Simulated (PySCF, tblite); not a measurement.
# C4H5BFO2 radical, a radical with neighbours: infrared bands, interaction energy and EPR parameters

What infrared bands, interaction energy and EPR parameters should one expect for `B/C(C)=[C]\F` with `O=C=O`?

Computed with tblite 0.8.0 and PySCF 2.14.0; each step states its level. No surroundings beyond the atoms listed, unless a continuum is named. Atoms count from 0, parts from 1.

## 1. Starting point

13 atoms, charge 0, multiplicity 2; geometry: rigid parts in contact. Parts: 1 = atoms 0–9, `B/C(C)=[C]\F`, charge 0; 2 = atoms 10–12, `O=C=O`, charge 0.

## 2. Search for minima with GFN1-xTB

Job settings and geometry (Å):

```
{"job": {"kind": "dock", "xc": "GFN1-xTB", "basis": "xTB"}, "charge": 0, "multiplicity": 2, "parts": [{"atoms": "0-9", "charge": 0, "multiplicity": 2}, {"atoms": "10-12", "charge": 0, "multiplicity": 1}]}
B      0.100336     0.439789     1.359752
C      0.104141     0.235191    -0.164025
C     -0.388768    -1.067349    -0.757851
C      0.536382     1.193738    -0.967865
F      0.998631     2.373918    -0.646365
H     -0.302998    -0.436256     2.049013
H      0.490245     1.450387     1.830128
H      0.233173    -1.895205    -0.413599
H     -0.356172    -1.033617    -1.847052
H     -1.414969    -1.260595    -0.442137
O     -3.969070     3.224857     1.570702
C     -3.044513     2.605558     1.321276
O     -2.119854     1.986329     1.072014
```

With the program's defaults for keys left out, this is: GFN1-xTB search for minima from random contacts, gas phase.

On the command line:

```
OMP_NUM_THREADS=1 python cluster_run.py task.json out
```

This one command runs all jobs of the session in turn.

The program printed:

```text
step      E/eV     max force
  0    -734.08263    0.120
  1    -734.08269    0.319
  2    -734.08292    0.209
  3    -734.08327    0.097
  4    -734.08349    0.046
  5    -734.08391    0.086
  6    -734.08419    0.085
  7    -734.08477    0.090
  8    -734.08569    0.121
  9    -734.08698    0.133
 10    -734.08813    0.126
 11    -734.08891    0.075
 12    -734.08943    0.061
 13    -734.08988    0.082
 14    -734.09021    0.066
 15    -734.09041    0.039
 16    -734.09056    0.051
 17    -734.09073    0.073
 18    -734.09094    0.063
 19    -734.09112    0.053
 20    -734.09129    0.039
 21    -734.09149    0.072
 22    -734.09172    0.083
 23    -734.09193    0.055
 24    -734.09210    0.033
 25    -734.09226    0.048
 26    -734.09243    0.076
 27    -734.09261    0.072
 28    -734.09276    0.036
 29    -734.09289    0.035
 30    -734.09306    0.063
 31    -734.09332    0.107
 32    -734.09370    0.125
 33    -734.09414    0.105
 34    -734.09441    0.160
 35    -734.09496    0.074
 36    -734.09538    0.069
 37    -734.09639    0.152
 38    -734.09676    0.099
 39    -734.09729    0.112
 40    -734.09752    0.044
 41    -734.09767    0.036
 42    -734.09777    0.050
 43    -734.09784    0.037
 44    -734.09793    0.029
 45    -734.09810    0.037
 46    -734.09831    0.033
 47    -734.09851    0.039
 48    -734.09860    0.061
 49    -734.09859    0.140
 50    -734.09873    0.047
 51    -734.09877    0.021
 52    -734.09886    0.015

distinct minima (kcal/mol above the one taken): 0.00 0.87
by PBE0-D3(BJ)/def2-SVP single points: 0.00 2.21
binding energy -1.074 kcal/mol
```

Step by step:

```csv
step,energy from step 0 (eV),largest force (eV/Å)
0,0.0000,0.1199
2,-0.0003,0.2089
4,-0.0009,0.0462
6,-0.0016,0.0844
8,-0.0031,0.1212
10,-0.0055,0.1254
12,-0.0068,0.0610
14,-0.0076,0.0659
16,-0.0079,0.0511
18,-0.0083,0.0636
20,-0.0087,0.0396
22,-0.0091,0.0832
24,-0.0095,0.0324
26,-0.0098,0.0758
28,-0.0101,0.0353
30,-0.0104,0.0628
32,-0.0111,0.1252
34,-0.0118,0.1604
36,-0.0127,0.0694
38,-0.0141,0.0991
40,-0.0149,0.0441
42,-0.0151,0.0500
44,-0.0153,0.0286
46,-0.0157,0.0325
48,-0.0160,0.0605
50,-0.0161,0.0472
52,-0.0162,0.0143
```

Distances of close pairs at the start and the end, largest changes first:

```csv
bond,before (Å),after (Å),change (Å)
C3–F4,1.308,1.309,+0.002
B0–C1,1.537,1.539,+0.002
C1–C3,1.324,1.323,-0.001
C11–O12,1.140,1.141,+0.001
O10–C11,1.140,1.140,-0.000
B0–H5,1.185,1.185,-0.000
C2–H8,1.090,1.091,+0.000
C2–H7,1.091,1.091,+0.000
```

Contacts between the parts in the structure taken on (a selection, picked against the atoms' radii; other short pairs can be missing):

```csv
atoms,distance (Å),kind (by distance and angle),angle (°)
B0···O12,2.92,inside the van der Waals sum,–
```

Minima and a leading contact of each: 0.00 kcal/mol, B0···O12 2.92 Å (inside the van der Waals sum); 0.87 kcal/mol, F4···O12 4.06 Å (beyond van der Waals contact).

## 3. Harmonic vibrations: GFN1-xTB

Job settings and geometry (Å):

```
{"job": {"kind": "ir", "xc": "GFN1-xTB", "basis": "xTB"}, "charge": 0, "multiplicity": 2, "parts": [{"atoms": "0-9", "charge": 0, "multiplicity": 2}, {"atoms": "10-12", "charge": 0, "multiplicity": 1}]}
B      0.124575     0.487824     1.330122
C      0.169000     0.241086    -0.188327
C     -0.373716    -1.049956    -0.763348
C      0.680242     1.148934    -1.002993
F      1.194815     2.314166    -0.700399
H     -0.297842    -0.366289     2.034521
H      0.519107     1.505156     1.781775
H      0.205222    -1.898943    -0.395358
H     -0.325795    -1.039575    -1.852842
H     -1.411642    -1.188491    -0.456924
O     -3.863535     3.452797     1.638279
C     -3.204962     2.555313     1.392816
O     -2.548906     1.654722     1.146670
```

Method: GFN1-xTB harmonic vibrations, gas phase.

The program printed:

```text
mode    cm-1     km/mol
  1      -3.6      0.14
  2      12.6      0.04
  3      18.2      0.56
  4      31.9      0.02
  5      34.5      0.18
  6     107.5      0.08
  7     202.7      0.93
  8     234.2      0.35
  9     248.3      1.05
 10     313.6      2.37
 11     342.4      1.49
 12     511.0      3.50
 13     627.5    124.77
 14     628.0    125.92
 15     802.0     10.99
 16     829.6     35.69
 17     832.9     89.88
 18    1003.7     11.70
 19    1029.2      3.30
 20    1161.2     19.37
 21    1182.7    219.66
 22    1252.6     84.79
 23    1380.4     12.71
 24    1445.9      0.09
 25    1465.3     10.05
 26    1468.7      7.17
 27    1669.9    244.78
 28    2540.5     90.81
 29    2600.0    115.09
 30    2610.0   1188.85
 31    3025.9     12.63
 32    3063.5     11.25
 33    3075.2     11.78
```

The strongest bands and the atoms that carry them:

```csv
cm⁻¹,km/mol,atoms
628,124.8,"C11 73 %, O12 14 %, O10 14 %"
628,125.9,"C11 73 %, O12 14 %, O10 14 %"
1183,219.7,"C3 27 %, F4 21 %, C1 18 %, H5 13 %"
1670,244.8,"C3 52 %, C1 44 %"
2600,115.1,"H6 76 %, H5 13 %, B0 10 %"
2610,1188.8,"C11 73 %, O10 14 %, O12 13 %"
```

Strongest bands of the parts alone (cm⁻¹, km/mol): part 1: 1186 (219), 1667 (252), 2601 (128); part 2: 628 (135), 628 (135), 2613 (1129).

On forming the cluster at 298.15 K and 1 atm (harmonic, kcal/mol): zero-point energy +0.18, all enthalpy terms beyond the electronic energy +0.30, −TΔS +8.27. 1 imaginary mode is left out of these sums, so they are rough.

## 4. Interaction energy: PBE0-D3(BJ)/def2-SVPD

The job, as its differences from that of step 3:

```diff
@@ -1,2 +1,2 @@
-{"job": {"kind": "ir", "xc": "GFN1-xTB", "basis": "xTB"}, "charge": 0, "multiplicity": 2, "parts": [{"atoms": "0-9", "charge": 0, "multiplicity": 2}, {"atoms": "10-12", "charge": 0, "multiplicity": 1}]}
+{"job": {"kind": "inter", "xc": "PBE0", "basis": "def2-SVPD", "disp": "d3bj", "pairs": false}, "charge": 0, "multiplicity": 2, "parts": [{"atoms": "0-9", "charge": 0, "multiplicity": 2}, {"atoms": "10-12", "charge": 0, "multiplicity": 1}]}
 B      0.124575     0.487824     1.330122
```

Method: PBE0-D3(BJ)/def2-SVPD interaction energy, counterpoise and uncorrected, gas phase.

The program printed:

```text
part 1, own basis, geometry of the cluster
coarse grid: 8536 points
cycle   1  E = -241.3524720822  dE =  4.597e-01  |g| = 3.461e-01  |ddm| = 3.314e+00
cycle   2  E = -241.2304225133  dE =  1.220e-01  |g| = 6.022e-01  |ddm| = 1.530e+00
cycle   3  E = -241.4113227990  dE = -1.809e-01  |g| = 7.281e-02  |ddm| = 8.771e-01
cycle   4  E = -241.4137914166  dE = -2.469e-03  |g| = 4.141e-02  |ddm| = 2.119e-01
cycle   5  E = -241.4145865651  dE = -7.951e-04  |g| = 1.096e-02  |ddm| = 5.483e-02
cycle   6  E = -241.4146926072  dE = -1.060e-04  |g| = 5.572e-03  |ddm| = 2.729e-02
cycle   7  E = -241.4147396215  dE = -4.701e-05  |g| = 2.357e-03  |ddm| = 1.650e-02
cycle   8  E = -241.4147677763  dE = -2.815e-05  |g| = 1.126e-03  |ddm| = 1.591e-02
cycle   9  E = -241.4147751010  dE = -7.325e-06  |g| = 4.776e-04  |ddm| = 9.538e-03
final grid: 83296 points
cycle  10  E = -241.4493210826  dE = -2.344e-05  |g| = 3.797e-03  |ddm| = 3.946e-02
cycle  11  E = -241.4493156949  dE =  5.388e-06  |g| = 5.274e-03  |ddm| = 1.288e-02
cycle  12  E = -241.4493284973  dE = -1.280e-05  |g| = 8.760e-04  |ddm| = 6.749e-03
cycle  13  E = -241.4493288454  dE = -3.481e-07  |g| = 1.605e-04  |ddm| = 1.598e-03
cycle  14  E = -241.4493288739  dE = -2.853e-08  |g| = 1.030e-04  |ddm| = 4.487e-04
cycle  15  E = -241.4493288904  dE = -1.650e-08  |g| = 5.751e-05  |ddm| = 3.077e-04
cycle  16  E = -241.4493288978  dE = -7.373e-09  |g| = 3.029e-05  |ddm| = 2.003e-04
cycle  17  E = -241.4493289017  dE = -3.941e-09  |g| = 1.107e-05  |ddm| = 2.013e-04
cycle  18  E = -241.4493289024  dE = -6.136e-10  |g| = 2.654e-06  |ddm| = 9.910e-05
converged SCF energy = -241.4493289024

part 2, own basis, geometry of the cluster
coarse grid: 3264 points
cycle   1  E = -188.1029307130  dE =  6.890e-01  |g| = 7.849e-01  |ddm| = 2.455e+00
cycle   2  E = -187.9175364339  dE =  1.854e-01  |g| = 1.303e+00  |ddm| = 1.560e+00
cycle   3  E = -188.2159582376  dE = -2.984e-01  |g| = 1.576e-02  |ddm| = 1.029e+00
cycle   4  E = -188.2160005341  dE = -4.230e-05  |g| = 6.772e-03  |ddm| = 3.574e-02
cycle   5  E = -188.2160063058  dE = -5.772e-06  |g| = 4.611e-03  |ddm| = 8.759e-03
cycle   6  E = -188.2160096733  dE = -3.368e-06  |g| = 1.849e-03  |ddm| = 4.377e-03
final grid: 33624 points
cycle   7  E = -188.2549819097  dE =  4.874e-06  |g| = 1.126e-02  |ddm| = 3.216e-02
cycle   8  E = -188.2549392351  dE =  4.267e-05  |g| = 1.916e-02  |ddm| = 2.168e-02
cycle   9  E = -188.2550031605  dE = -6.393e-05  |g| = 2.197e-03  |ddm| = 1.419e-02
cycle  10  E = -188.2550040560  dE = -8.954e-07  |g| = 3.066e-04  |ddm| = 1.714e-03
cycle  11  E = -188.2550040749  dE = -1.896e-08  |g| = 2.881e-05  |ddm| = 2.717e-04
cycle  12  E = -188.2550040751  dE = -1.622e-10  |g| = 2.079e-06  |ddm| = 2.779e-05
converged SCF energy = -188.2550040751

part 1, own basis, relaxed alone
coarse grid: 8536 points
cycle   1  E = -241.3522321707  dE =  4.626e-01  |g| = 3.466e-01  |ddm| = 3.321e+00
cycle   2  E = -241.2286130498  dE =  1.236e-01  |g| = 6.046e-01  |ddm| = 1.541e+00
cycle   3  E = -241.4113435028  dE = -1.827e-01  |g| = 7.320e-02  |ddm| = 8.836e-01
cycle   4  E = -241.4138281407  dE = -2.485e-03  |g| = 4.160e-02  |ddm| = 2.127e-01
cycle   5  E = -241.4146277504  dE = -7.996e-04  |g| = 1.095e-02  |ddm| = 5.529e-02
cycle   6  E = -241.4147339654  dE = -1.062e-04  |g| = 5.562e-03  |ddm| = 2.733e-02
cycle   7  E = -241.4147810422  dE = -4.708e-05  |g| = 2.358e-03  |ddm| = 1.655e-02
cycle   8  E = -241.4148092353  dE = -2.819e-05  |g| = 1.131e-03  |ddm| = 1.593e-02
cycle   9  E = -241.4148166170  dE = -7.382e-06  |g| = 4.819e-04  |ddm| = 9.561e-03
final grid: 83296 points
cycle  10  E = -241.4494369860  dE = -2.374e-05  |g| = 3.841e-03  |ddm| = 3.964e-02
cycle  11  E = -241.4494313944  dE =  5.592e-06  |g| = 5.345e-03  |ddm| = 1.323e-02
cycle  12  E = -241.4494445429  dE = -1.315e-05  |g| = 8.872e-04  |ddm| = 6.844e-03
cycle  13  E = -241.4494449013  dE = -3.584e-07  |g| = 1.624e-04  |ddm| = 1.613e-03
cycle  14  E = -241.4494449301  dE = -2.877e-08  |g| = 1.029e-04  |ddm| = 4.498e-04
cycle  15  E = -241.4494449467  dE = -1.664e-08  |g| = 5.760e-05  |ddm| = 3.050e-04
cycle  16  E = -241.4494449543  dE = -7.610e-09  |g| = 3.051e-05  |ddm| = 2.054e-04
cycle  17  E = -241.4494449583  dE = -4.011e-09  |g| = 1.103e-05  |ddm| = 2.049e-04
cycle  18  E = -241.4494449589  dE = -5.973e-10  |g| = 2.646e-06  |ddm| = 9.796e-05
converged SCF energy = -241.4494449589

part 2, own basis, relaxed alone
coarse grid: 3264 points
cycle   1  E = -188.1027864910  dE =  6.892e-01  |g| = 7.844e-01  |ddm| = 2.456e+00
cycle   2  E = -187.9177327724  dE =  1.851e-01  |g| = 1.302e+00  |ddm| = 1.560e+00
cycle   3  E = -188.2156884879  dE = -2.980e-01  |g| = 1.567e-02  |ddm| = 1.028e+00
cycle   4  E = -188.2157321714  dE = -4.368e-05  |g| = 5.969e-03  |ddm| = 3.556e-02
cycle   5  E = -188.2157396428  dE = -7.471e-06  |g| = 1.435e-03  |ddm| = 7.301e-03
final grid: 33624 points
cycle   6  E = -188.2549700689  dE =  4.206e-06  |g| = 1.154e-02  |ddm| = 3.389e-02
cycle   7  E = -188.2549351152  dE =  3.495e-05  |g| = 1.833e-02  |ddm| = 2.140e-02
cycle   8  E = -188.2549929386  dE = -5.782e-05  |g| = 5.455e-04  |ddm| = 1.340e-02
cycle   9  E = -188.2549930027  dE = -6.412e-08  |g| = 6.900e-05  |ddm| = 5.654e-04
cycle  10  E = -188.2549930025  dE =  1.814e-10  |g| = 7.548e-05  |ddm| = 9.613e-05
cycle  11  E = -188.2549930036  dE = -1.087e-09  |g| = 2.910e-06  |ddm| = 5.484e-05
cycle  12  E = -188.2549930036  dE = -1.648e-12  |g| = 1.629e-07  |ddm| = 3.711e-06
converged SCF energy = -188.2549930036

cluster
final grid: 116920 points
cycle   1  E = -429.7060597030  dE = -1.967e-03  |g| = 1.009e-02  |ddm| = 9.165e-01
cycle   2  E = -429.7059831678  dE =  7.654e-05  |g| = 1.615e-02  |ddm| = 6.819e-02
cycle   3  E = -429.7061218322  dE = -1.387e-04  |g| = 1.909e-03  |ddm| = 2.655e-02
cycle   4  E = -429.7061234978  dE = -1.666e-06  |g| = 5.926e-04  |ddm| = 3.865e-03
cycle   5  E = -429.7061235559  dE = -5.812e-08  |g| = 5.722e-04  |ddm| = 1.489e-03
cycle   6  E = -429.7061236881  dE = -1.322e-07  |g| = 7.280e-05  |ddm| = 5.796e-04
cycle   7  E = -429.7061236929  dE = -4.770e-09  |g| = 3.623e-05  |ddm| = 1.783e-04
cycle   8  E = -429.7061236950  dE = -2.056e-09  |g| = 1.819e-05  |ddm| = 1.438e-04
cycle   9  E = -429.7061236956  dE = -6.119e-10  |g| = 1.042e-05  |ddm| = 9.014e-05
converged SCF energy = -429.7061236956

part 1 in the basis of the cluster
final grid: 116920 points
cycle   1  E = -241.4497894314  dE = -4.615e-04  |g| = 9.912e-04  |ddm| = 6.349e-01
cycle   2  E = -241.4497907209  dE = -1.290e-06  |g| = 3.452e-04  |ddm| = 3.187e-02
cycle   3  E = -241.4497907392  dE = -1.829e-08  |g| = 3.144e-04  |ddm| = 2.805e-03
cycle   4  E = -241.4497907965  dE = -5.726e-08  |g| = 9.011e-05  |ddm| = 7.625e-04
cycle   5  E = -241.4497908007  dE = -4.267e-09  |g| = 1.289e-05  |ddm| = 1.483e-04
cycle   6  E = -241.4497908008  dE = -1.144e-10  |g| = 5.463e-06  |ddm| = 3.252e-05
converged SCF energy = -241.4497908008

part 2 in the basis of the cluster
final grid: 116920 points
cycle   1  E = -188.2556452467  dE = -6.404e-04  |g| = 1.633e-03  |ddm| = 8.563e-01
cycle   2  E = -188.2556459802  dE = -7.335e-07  |g| = 1.022e-03  |ddm| = 3.028e-02
cycle   3  E = -188.2556460676  dE = -8.736e-08  |g| = 7.743e-04  |ddm| = 1.888e-03
cycle   4  E = -188.2556461687  dE = -1.011e-07  |g| = 1.811e-04  |ddm| = 6.943e-04
cycle   5  E = -188.2556461736  dE = -4.853e-09  |g| = 8.742e-05  |ddm| = 1.951e-04
cycle   6  E = -188.2556461750  dE = -1.435e-09  |g| = 4.574e-06  |ddm| = 7.398e-05
cycle   7  E = -188.2556461750  dE = -4.491e-12  |g| = 5.831e-07  |ddm| = 6.146e-06
converged SCF energy = -188.2556461750

Interaction energy (kcal/mol)
  counterpoise       -1.369
  uncorrected        -2.062
  dispersion part    -0.938
  deformation         0.066
  binding            -1.303

Decomposition of the uncorrected value (kcal/mol)
  electrostatic      -1.354
  Pauli               1.504
  orbital            -1.274
  dispersion         -0.938

Charge of each part in the cluster: -0.007 0.007
```

Wall time 1.7 min (1 thread of Arm Neoverse N1, shared host); peak memory 0.61 GiB.

Contacts at this geometry (a selection, picked against the atoms' radii; other short pairs can be missing):

```csv
atoms,distance (Å),kind (by distance and angle),angle (°)
B0···O12,2.92,inside the van der Waals sum,–
```

The decomposition goes in steps from the parts' own densities: electrostatics between them unchanged, then the rise on making their orbitals orthogonal (called Pauli here; it holds the exchange-correlation between the parts too, so it can be small or negative at long range), then orbital relaxation, then the dispersion term. Charges of the parts share the cluster's density out in proportion to the parts' own densities.

The SCF energies in the log hold no dispersion term; the tabulated energies do.

The parts:

```csv
part,SMILES,deformation (kcal/mol),HOMO alone (eV),charge in the cluster (e)
1,B/C(C)=[C]\F,0.07,-7.81,-0.007
2,O=C=O,-0.01,-10.85,0.007
```

## 5. EPR parameters: B3LYP/pcH-1

The job, as its differences from that of step 4:

```diff
@@ -1,2 +1,2 @@
-{"job": {"kind": "inter", "xc": "PBE0", "basis": "def2-SVPD", "disp": "d3bj", "pairs": false}, "charge": 0, "multiplicity": 2, "parts": [{"atoms": "0-9", "charge": 0, "multiplicity": 2}, {"atoms": "10-12", "charge": 0, "multiplicity": 1}]}
+{"job": {"kind": "epr", "basis": "pcH-1"}, "charge": 0, "multiplicity": 2, "parts": [{"atoms": "0-9", "charge": 0, "multiplicity": 2}, {"atoms": "10-12", "charge": 0, "multiplicity": 1}]}
 B      0.124575     0.487824     1.330122
```

Level: UKS B3LYP, pcH-1 on B C F H O, non-relativistic, mean-field spin-orbit, GIAO.

The program printed:

```text
UKS, coarse grid
  cycle   1  E = -430.30978745  |g| = 7.50e-01
  cycle   2  E = -429.84470254  |g| = 1.34e+00
  cycle   3  E = -430.50797715  |g| = 1.38e-01
  cycle   4  E = -430.51428813  |g| = 8.56e-02
  cycle   5  E = -430.51774477  |g| = 2.38e-02
  cycle   6  E = -430.51794347  |g| = 1.25e-02
  cycle   7  E = -430.51801135  |g| = 4.54e-03
  cycle   8  E = -430.51803056  |g| = 1.74e-03
  cycle   9  E = -430.51803918  |g| = 9.53e-04
UKS, final grid
  cycle   1  E = -430.51805658  |g| = 1.06e-03
  cycle   2  E = -430.51805652  |g| = 1.74e-03
  cycle   3  E = -430.51805774  |g| = 3.57e-04
  cycle   4  E = -430.51805788  |g| = 2.89e-04
  cycle   5  E = -430.51805805  |g| = 1.78e-04
  cycle   6  E = -430.51805808  |g| = 3.06e-05
  cycle   7  E = -430.51805808  |g| = 7.04e-06
E = -430.51805808 Eh   <S^2> = 0.7606 (exact 0.7500)
g shifts (ppm)      1          2          3
  rmc          -218       -218       -218
  gc             31         16        -46
  oz_so        -632       -144       2224
  total        -819       -346       1960
hyperfine (MHz)  atom isotope    a_iso     a_fc   dipolar eigenvalues
    0   11B      32.99      32.99     -7.43     -3.19     10.62
    1   13C      42.87      42.87    -25.83     -6.86     32.68
    2   13C      22.19      22.19     -2.47     -2.23      4.70
    3   13C     514.40     514.40    -78.33    -50.90    129.23
    4   19F     403.69     403.69   -281.69   -214.74    496.43
    5    1H      21.39      21.39     -2.75     -0.43      3.18
    6    1H      -2.70      -2.70     -3.89     -1.11      5.00
    7    1H      -8.83      -8.83     -2.57     -2.11      4.69
    8    1H      -1.04      -1.04     -5.43     -3.92      9.35
    9    1H      -8.08      -8.08     -2.46     -2.08      4.53
   10   17O       0.01       0.01     -0.11      0.03      0.07
   11   13C      -0.24      -0.24     -0.18     -0.13      0.31
   12   17O       1.67       1.67     -0.24      0.11      0.13

== part 1 alone, relaxed ==
UKS, coarse grid
  cycle   1  E = -241.84901257  |g| = 3.93e-01
  cycle   2  E = -241.67308584  |g| = 7.21e-01
  cycle   3  E = -241.91372849  |g| = 1.05e-01
  cycle   4  E = -241.91842822  |g| = 5.17e-02
  cycle   5  E = -241.91946454  |g| = 1.45e-02
  cycle   6  E = -241.91956862  |g| = 5.87e-03
  cycle   7  E = -241.91960074  |g| = 1.82e-03
  cycle   8  E = -241.91961126  |g| = 9.55e-04
  cycle   9  E = -241.91961460  |g| = 3.76e-04
UKS, final grid
  cycle   1  E = -241.91960184  |g| = 3.08e-04
  cycle   2  E = -241.91960189  |g| = 4.46e-04
  cycle   3  E = -241.91960201  |g| = 1.21e-04
  cycle   4  E = -241.91960204  |g| = 8.22e-05
  cycle   5  E = -241.91960206  |g| = 3.93e-05
  cycle   6  E = -241.91960206  |g| = 8.39e-06
E = -241.91960206 Eh   <S^2> = 0.7606 (exact 0.7500)
g shifts (ppm)      1          2          3
  rmc          -219       -219       -219
  gc             31         16        -15
  oz_so        -709       -146       2207
  total        -896       -349       1973
hyperfine (MHz)  atom isotope    a_iso     a_fc   dipolar eigenvalues
    0   11B      32.46      32.46     -7.58     -3.14     10.72
    1   13C      43.12      43.12    -25.40     -7.13     32.53
    2   13C      21.75      21.75     -2.48     -2.21      4.69
    3   13C     514.48     514.48    -78.43    -51.23    129.67
    4   19F     400.50     400.50   -282.75   -215.98    498.73
    5    1H      22.12      22.12     -2.78     -0.40      3.18
    6    1H      -2.60      -2.60     -3.92     -1.12      5.04
    7    1H      -8.60      -8.60     -2.55     -2.11      4.66
    8    1H      -0.96      -0.96     -5.42     -3.94      9.36
    9    1H      -8.06      -8.06     -2.48     -2.08      4.57
```

It took 2 min on 1 thread of Arm Neoverse N1, shared host; peak memory 0.79 GiB.

Principal g values 2.00150, 2.00197, 2.00428; g(iso) = 2.00258, against 2.00232 for a free electron.

Hyperfine couplings, nucleus by nucleus at this fixed geometry (no averaging over rotations):

```csv
nuclei,isotope,a(iso) (MHz),"a(iso) (G, at g = 2.0023)",largest dipolar term (MHz)
C3,13C,514.4,183.5,129.2
F4,19F,403.7,144.0,496.4
C1,13C,42.9,15.3,32.7
B0,11B,33.0,11.8,10.6
C2,13C,22.2,7.9,4.7
H5,1H,21.4,7.6,3.2
H7,1H,-8.8,-3.1,4.7
H9,1H,-8.1,-2.9,4.5
H6,1H,-2.7,-1.0,5.0
O12,17O,1.7,0.6,-0.2
H8,1H,-1.0,-0.4,9.4
C11,13C,-0.2,-0.1,0.3
O10,17O,0.0,0.0,-0.1
```

Mulliken spin populations:

B0 0.05; C1 -0.10; C2 0.01; C3 0.94; F4 0.09; H5 0.01; H6 0.00; H7 0.00; H8 0.01; H9 0.00; O10 0.00; C11 0.00; O12 0.00

In first order the couplings over 0.8 MHz of 19F, 11B, 1H give 256 distinct lines over 194.3 G.

What binding changes (parts relaxed alone, same level, their own basis):

```csv
part,g(iso) alone,in the cluster
1,2.00256,2.00258
```

(Part 1 of 2 ends here.)
